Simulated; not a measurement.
# Al4Te: one candidate of a structure search, part 3 of 3

Where does this trial cell of Al4Te go when cell and atoms are let free?

DFT PBE, scalar-relativistic, plane waves, PAW. The steps go on from the part before.

**4. Relaxation on the finer mesh**

The end of the coarse run is made exact in the group found at a tolerance of 0.06 Å and reduced to its primitive cell.

Input file input.yaml:

```yaml
crystal:
  lattice:
    - [5.0200383486, 0.0, 0.0]
    - [0.0, 5.0200383486, 0.0]
    - [0.0, 0.0, 5.0200383486]
  atoms:
    - { symbol: Al, position: [0.5, 0.5, 0.5] }
    - { symbol: Al, position: [0.0, 0.5, 0.5] }
    - { symbol: Al, position: [0.5, 0.0, 0.5] }
    - { symbol: Al, position: [0.5, 0.5, 0.0] }
    - { symbol: Te, position: [0.0, 0.0, 0.0] }
basis:
  ecutwfc: 420
kpoints:
  mp_grid: { grid: [8, 8, 8] }
hamiltonian:
  xc: pbe
scf:
  occupations: { method: gaussian, width: 0.1 }
output:
  forces: true
  stress: true
  eigenvalues: true
relax:
  adjacent_minimum: "off"
  f_tol: 0.01
  max_steps: 80
  cell: { stress_tol: 0.05 }
```

Command:

```bash
$ dft run input.yaml --threads 1 --pin off --max-ram 2560MiB --backend cpu --events-out ev --progress --plain --runs-dir out
```

Standard output, shortened:

```text
Warning: RAYON_NUM_THREADS=1 ignored (pool sized by the plan → 1); use --threads N
[...]
Pseudopotentials: kind: paw
Pseudopotential: Al, paw, valence charge 3, recommended cutoff 420 eV (normal), Al.paw
Pseudopotential: Te, paw, valence charge 16, recommended cutoff 420 eV (normal), Te.paw
Functional definition: PBE
[...]
Crystal: 5 atoms, lattice volume = 126.509 Å³
[...]
  cell:  # Å, volume = 126.8598 Å³
    - [5.024674757273967, 0.0, 0.0]
    - [0.0, 5.024674757273967, 0.0]
    - [1.6049416203226965e-35, 0.0, 5.024674757273967]
  atoms:
    - { symbol: Al, position: [0.5, 0.5, 0.5] }
    - { symbol: Al, position: [3.3968873406483644e-37, 0.5, 0.5] }
    - { symbol: Al, position: [0.5, -1.173924301547596e-37, 0.5] }
    - { symbol: Al, position: [0.5, 0.5, 1.2488556399442507e-39] }
    - { symbol: Te, position: [-2.222963039100767e-37, 3.727834085233589e-37, 4.4958803037993035e-38] }
```

Wall time 18 s (1 thread of Arm Neoverse V1, shared host); peak memory 0.39 GiB.

Step by step:

| step | E - E(step 1) (eV/cell) | largest force component (eV/Å) | pressure (GPa) | volume (Å³) |
| --- | --- | --- | --- | --- |
| 1 | 0.0000 | 0.0000 | 0.15 | 126.51 |
| 2 | -0.0001 | 0.0000 | 0.04 | 126.86 |
| 3 | -0.0002 | 0.0000 | 0.04 | 126.86 |

Step 1 is the start. Step 3 repeats the geometry before it on a plane-wave basis chosen anew for that cell, so its energy need not be comparable with the rows above.

|  | before | after | change |
| --- | --- | --- | --- |
| a (Å) | 5.020 | 5.025 | +0.1 % |
| b (Å) | 5.020 | 5.025 | +0.1 % |
| c (Å) | 5.020 | 5.025 | +0.1 % |
| volume (Å³/atom) | 25.30 | 25.37 | +0.3 % |
| shortest distance (Å) | 2.510 | 2.512 | +0.1 % |
| space group (0.01 Å) | Pm-3m | Pm-3m | same |

Forces and stress were held to the start's 48 operations: a distortion of lower symmetry was not tested.

**5. Changing settings: ecutwfc 250 eV, mp_grid.grid [5, 5, 5], mp_grid.shift [0.5, 0.5, 0.5]**

Input file input.yaml:

```yaml
crystal:
  lattice:
    - [5.0246747573, 0.0, 0.0]
    - [0.0, 5.0246747573, 0.0]
    - [0.0, 0.0, 5.0246747573]
  atoms:
    - { symbol: Al, position: [0.5, 0.5, 0.5] }
    - { symbol: Al, position: [0.0, 0.5, 0.5] }
    - { symbol: Al, position: [0.5, 0.0, 0.5] }
    - { symbol: Al, position: [0.5, 0.5, 0.0] }
    - { symbol: Te, position: [0.0, 0.0, 0.0] }
basis:
  ecutwfc: "250 eV"
kpoints:
  mp_grid: { grid: [5, 5, 5], shift: [0.5, 0.5, 0.5] }
hamiltonian:
  xc: pbe
scf:
  occupations: { method: gaussian, width: 0.1 }
output:
  forces: true
  eigenvalues: true
  stress: true
```

Command:

```bash
$ dft run input.yaml --threads 1 --pin off --max-ram 2560MiB --backend cpu --events-out ev --progress --plain --runs-dir out
```

Standard output, shortened:

```text
Warning: basis.ecutwfc = 250 eV is below the records' recommended 420 eV, and the density's cutoff is lower with it unless basis.ecutrho_ratio is high enough to keep the records' density cutoff: compare with a run at a higher cutoff
Warning: RAYON_NUM_THREADS=1 ignored (pool sized by the plan → 1); use --threads N
[...]
[... 4 set-up lines as earlier in the session ...]
[...]
  atom   3  Al    -0.00000000    -0.00000000     0.00000000
  atom   4  Al    -0.00000000    -0.00000000     0.00000000
  atom   5  Te     0.00000000    -0.00000000    -0.00000000
[...]
--- Stress (GPa, compression-positive) ---
        0.318299       0.000000       0.000000
        0.000000       0.318299      -0.000000
        0.000000       0.000000       0.318299
  P = ⅓ Tr σ = 0.3183 GPa (3.183 kbar)
--- Band table (eV; the first three rows and the last of 10) ---
  k-point 0: bands = ["-31.3088", "-31.3088", "-31.2960", "-31.2919", "-31.2919", "-5.3415", "-2.0972", "1.5899", "1.5899", "2.5890", "3.7581", "3.7581", "4.2628", "5.1588", "5.1588", "7.6442", "7.7593", "7.7593", "8.9341"]
[...]
```

It took 1 s on 1 thread of Arm Neoverse V1, shared host; peak memory 0.27 GiB.

```csv
run,ending,energy change,pressure (GPa),gap (eV),force (eV/Å),cycles,time
step 4,converged,0,0.0,0.00,0.00,-,18 s
variant,converged,+239.1 meV/atom,0.3,0.00,0.00,6,1 s
```

Changing the cutoff and k-point mesh moves the energy by +239.1 meV/atom. More than one kind of setting changed, and this run alone doesn't tell their shares apart. The log warns that the cutoff is under what these potentials recommend, so the shift holds truncation error. The variant is not converged in its settings.

**6. What came out**

What follows sums up all 3 parts. Changes of volume or cell count from the first structure of part 1.

```
                              quantity                                                                      value
symmetry at the end (tolerance 0.05 Å)                                                space group Pm-3m (No. 221)
                     conventional cell  a = 5.025 Å, b = 5.025 Å, c = 5.025 Å, α = 90.00°, β = 90.00°, γ = 90.00°
                                volume                                                              25.37 Å³/atom
              energy over the elements                                                              +0.41 eV/atom
                       gap on the mesh                                                               none (metal)
```

The space group Pm-3m (No. 221) is kept, and the volume per atom grows by 40.0 % from the first guess. The formation energy is positive, so the separate elements lie lower. No finished test with a distortion of lower symmetry is shown, so the end may be a saddle point. The runs treat Te without spin-orbit coupling.
